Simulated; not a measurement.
# Pd3C: one candidate structure

Where does Pd3C go from the start given, A15 type (Pm-3n, No. 223)?

Computed with an electronic-structure code (DFT PBE, scalar-relativistic, plane waves, PAW, unless a step's input says otherwise).

### Step 1. Starting point

It takes space group Pm-3n (No. 223, cubic). Conventional cell: a = 4.707 Å, b = 4.707 Å, c = 4.707 Å, α = 90.00°, β = 90.00°, γ = 90.00°. Pd (site symmetry -4m2) is surrounded by 2 Pd at 2.35 Å and 4 C at 2.63 Å. Around C (site symmetry m-3) lie 12 Pd at 2.63 Å.

Coordinates:

```xyz
8
Lattice="4.7070 0.0000 0.0000 0.0000 4.7070 0.0000 0.0000 0.0000 4.7070" Properties=species:S:1:pos:R:3 pbc="T T T"
Pd    0.0000    2.3535    1.1768
Pd    0.0000    2.3535    3.5303
Pd    1.1768    0.0000    2.3535
Pd    3.5303    0.0000    2.3535
Pd    2.3535    3.5303    0.0000
Pd    2.3535    1.1768    0.0000
C     0.0000    0.0000    0.0000
C     2.3535    2.3535    2.3535
```

### Step 2. A first look at the start

Input file input.yaml:

```yaml
crystal:
  lattice:
    - [4.7070148054, 0.0, 0.0]
    - [0.0, 4.7070148054, 0.0]
    - [0.0, 0.0, 4.7070148054]
  atoms:
    - { symbol: Pd, position: [0.0, 0.5, 0.25] }
    - { symbol: Pd, position: [0.0, 0.5, 0.75] }
    - { symbol: Pd, position: [0.25, 0.0, 0.5] }
    - { symbol: Pd, position: [0.75, 0.0, 0.5] }
    - { symbol: Pd, position: [0.5, 0.75, 0.0] }
    - { symbol: Pd, position: [0.5, 0.25, 0.0] }
    - { symbol: C, position: [0.0, 0.0, 0.0] }
    - { symbol: C, position: [0.5, 0.5, 0.5] }
basis:
  ecutwfc: 420
kpoints:
  mp_grid: { grid: [4, 4, 4] }
hamiltonian:
  xc: pbe
scf:
  occupations: { method: gaussian, width: 0.1 }
  lower_state_search: "off"
output:
  forces: true
  stress: true
  eigenvalues: true
```

The run is started by

```
$ dft run input.yaml --threads 1 --pin off --max-ram 2560MiB --backend cpu --events-out ev --progress --plain --runs-dir out
```

The log of the run, shortened:

```text
[...]
SCF converged after 6 iterations
Free energy (F): -42327.457465 eV
[...]
E sigma→0 (E₀):  -42327.440632 eV
Entropy (-TS):   -0.033667 eV (-4.208 meV/atom)
Fermi energy:    18.325358 eV
[...]
--- Forces (eV/Å), atoms counted from 1 ---
  atom   1  Pd     0.00000000     0.00000000    -0.00000000
  atom   2  Pd    -0.00000000     0.00000000    -0.00000000
  atom   3  Pd    -0.00000000     0.00000000     0.00000000
  atom   4  Pd     0.00000000    -0.00000000     0.00000000
  atom   5  Pd    -0.00000000     0.00000000     0.00000000
  atom   6  Pd     0.00000000    -0.00000000     0.00000000
  atom   7  C      0.00000000     0.00000000     0.00000000
  atom   8  C      0.00000000    -0.00000000     0.00000000
[...]
--- Stress (GPa, compression-positive) ---
       15.545744       0.000000      -0.000000
        0.000000      15.545744       0.000000
       -0.000000      -0.000000      15.545744
  P = ⅓ Tr σ = 15.5457 GPa (155.457 kbar)
--- Band table (eV; the first three rows and the last of 10) ---
[...]
```

It took 1.8 s on 1 thread of Intel Xeon 6975P-C (Granite Rapids), shared host; peak memory 0.41 GiB.

The probe gives pressure 15.5 GPa, largest force 0.00 eV/Å, gap on this mesh none (metal). Stress or forces are large, so a loose relaxation on a coarse mesh comes first.

(Continued in part 2 of 3.)
